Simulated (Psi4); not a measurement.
**PbS (SMILES [S][Pb]): ACPF/def2-TZVPP (core potential)**

What is the energy difference between two shapes of PbS at ACPF/def2-TZVPP (core potential)? 

The results are computed with Psi4 1.11.

1 further run of the same task is left out (set aside as unsound or not needed).

## 1. The structure to begin with

The species is PbS (2 atoms), meant as a singlet with charge 0. As SMILES, `[S][Pb]`. Geometry: the measured bond length.

Bond lengths: S1–Pb2 2.287 Å.

## 2. The energy at ACPF/def2-TZVPP (core potential)

job.in

```
memory 1600 MB

molecule {
  S      0.00000000     0.00000000     0.00000000
  Pb     0.00000000     0.00000000     4.32154475
  units au
  symmetry c1
}

set basis def2-TZVPP
set scf_type pk
set num_frozen_docc 9

energy('acpf')
```

On the command line:

```sh
$ psi4 -n 1 job.in job.out
```

job.out:

```text
[...]
    !!!  WARNING: ECP capability is in beta. Please check occupations closely.  !!!
[...]
  Running in c1 symmetry.
[...]
  Nuclear repulsion =   81.452355665181983
[...]
  Multiplicity = 1
[...]
  Nalpha       = 19
  Nbeta        = 19
[...]
    Number of basis functions: 92
[...]
 WARNING: Atomic UHF is not converging! Try casting from a smaller basis or call Rob at CCMST.
   -------------------------
[...]
   @RHF iter   1:  -589.27307467076332   -1.58969e+00   5.59595e-03 ADIIS/DIIS
[...]
   @RHF iter  14:  -589.41530072338037   -2.11458e-11   7.04348e-09 DIIS
[...]
    Orbital Energies [Eh]
    ---------------------
    Doubly Occupied:
       1A    -91.907466     2A     -8.910820     3A     -6.591242
       4A     -6.590376     5A     -6.590376     6A     -6.209061
       7A     -3.895600     8A     -3.895600     9A     -3.885425
      10A     -1.119803    11A     -1.117963    12A     -1.117963
      13A     -1.108176    14A     -1.108176    15A     -0.863229
      16A     -0.585555    17A     -0.344335    18A     -0.334451
      19A     -0.334451
[...]
  @RHF Final Energy:  -589.41530072338037
   => Energetics <=
    Nuclear Repulsion Energy =             81.4523556651819831
    One-Electron Energy =               -1048.7151721686273049
    Two-Electron Energy =                 377.8475157800648390
    Total Energy =                       -589.4153007233803692
[...]
 Multipole Moments:
 ------------------------------------------------------------------------------------
     Multipole            Electronic (a.u.)      Nuclear  (a.u.)        Total (a.u.)
 ------------------------------------------------------------------------------------
 L = 1.  Multiply by 2.5417464519 to convert [e a0] to [Debye]
 Dipole X            :         -0.0000000            0.0000000           -0.0000000
 Dipole Y            :         -0.0000000            0.0000000           -0.0000000
 Dipole Z            :         49.2522622          -47.2633244            1.9889378
 Magnitude           :                                                    1.9889378
[...]
      * SCS-MP2 total energy:                 -589.930246302367
[...]
      * MP2 total energy:                     -589.978485670041
[...]
```

Wall time 8.1 s (1 thread of Intel Xeon 6975P-C (Granite Rapids), shared host); peak memory 0.68 GiB.

## 3. The distorted shape

pbs.dat

```
memory 1600 MB

molecule molecule1 {
  0 1
  S      0.021464     0.013217    -0.009018
  Pb    -0.005746     0.015482     2.296090
  units angstrom
  symmetry c1
}

set basis def2-TZVPP
set reference rhf
set scf_type pk
set num_frozen_docc 9

e_tot, wfn = energy("acpf", return_wfn=True)
print_variables()
```

On the command line:

```sh
$ psi4 -n 1 pbs.dat pbs.out
```

pbs.out:

```text
[...]
    !!!  WARNING: ECP capability is in beta. Please check occupations closely.  !!!
[...]
  Running in c1 symmetry.
[...]
  Nuclear repulsion =   80.801989403250630
[...]
  Multiplicity = 1
[...]
  Nalpha       = 19
  Nbeta        = 19
[...]
    Number of basis functions: 92
[...]
 WARNING: Atomic UHF is not converging! Try casting from a smaller basis or call Rob at CCMST.
   -------------------------
[...]
   @RHF iter   1:  -589.28048072484876   -1.51446e+00   5.44032e-03 DIIS/ADIIS
[...]
   @RHF iter  14:  -589.41482324278013   -9.77707e-12   5.44290e-09 DIIS
[...]
    Orbital Energies [Eh]
    ---------------------
    Doubly Occupied:
       1A    -91.907164     2A     -8.910137     3A     -6.590518
       4A     -6.589715     5A     -6.589715     6A     -6.210447
       7A     -3.897014     8A     -3.897014     9A     -3.886681
      10A     -1.119695    11A     -1.119364    12A     -1.119364
      13A     -1.109305    14A     -1.109305    15A     -0.860759
      16A     -0.586436    17A     -0.343815    18A     -0.332334
      19A     -0.332334
[...]
  @RHF Final Energy:  -589.41482324278013
   => Energetics <=
    Nuclear Repulsion Energy =             80.8019894032506301
    One-Electron Energy =               -1047.4113968127362568
    Two-Electron Energy =                 377.1945841667055674
    Total Energy =                       -589.4148232427800167
[...]
 Multipole Moments:
 ------------------------------------------------------------------------------------
     Multipole            Electronic (a.u.)      Nuclear  (a.u.)        Total (a.u.)
 ------------------------------------------------------------------------------------
 L = 1.  Multiply by 2.5417464519 to convert [e a0] to [Debye]
 Dipole X            :          0.0000000           -0.0000000            0.0000000
 Dipole Y            :         -0.0000001           -0.0000000           -0.0000001
 Dipole Z            :         49.6831934          -47.6437417            2.0394517
 Magnitude           :                                                    2.0394517
[...]
      * SCS-MP2 total energy:                 -589.930262010938
[...]
      * MP2 total energy:                     -589.978442335609
[...]
```

Run time: 8.1 s. Hardware: 1 thread of Intel Xeon 6975P-C (Granite Rapids), shared host; peak memory 0.68 GiB.

## 4. Outcome

Level: ACPF/def2-TZVPP (core potential), 9 core orbitals frozen.

| quantity | value |
| --- | --- |
| first shape: total energy | -589.96537 Eh |
| first shape: HOMO energy (Hartree–Fock orbitals) | -9.10 eV |
| first shape: LUMO energy (Hartree–Fock orbitals) | 0.08 eV |
| first shape: HOMO–LUMO gap (Hartree–Fock orbitals) | 9.18 eV |
| first shape: correlation energy (9 core orbitals frozen) | -550.1 mEh |
| distorted shape: total energy | -589.96559 Eh |
| distorted shape: HOMO energy (Hartree–Fock orbitals) | -9.04 eV |
| distorted shape: LUMO energy (Hartree–Fock orbitals) | 0.04 eV |
| distorted shape: HOMO–LUMO gap (Hartree–Fock orbitals) | 9.08 eV |
| distorted shape: correlation energy (9 core orbitals frozen) | -550.8 mEh |
| energy change with the atoms displaced | -0.006 eV |

In words: With the atoms displaced the energy falls by 0.01 eV (0.6 kJ/mol). The first shape isn't relaxed at this level, so the change isn't measured from a minimum.
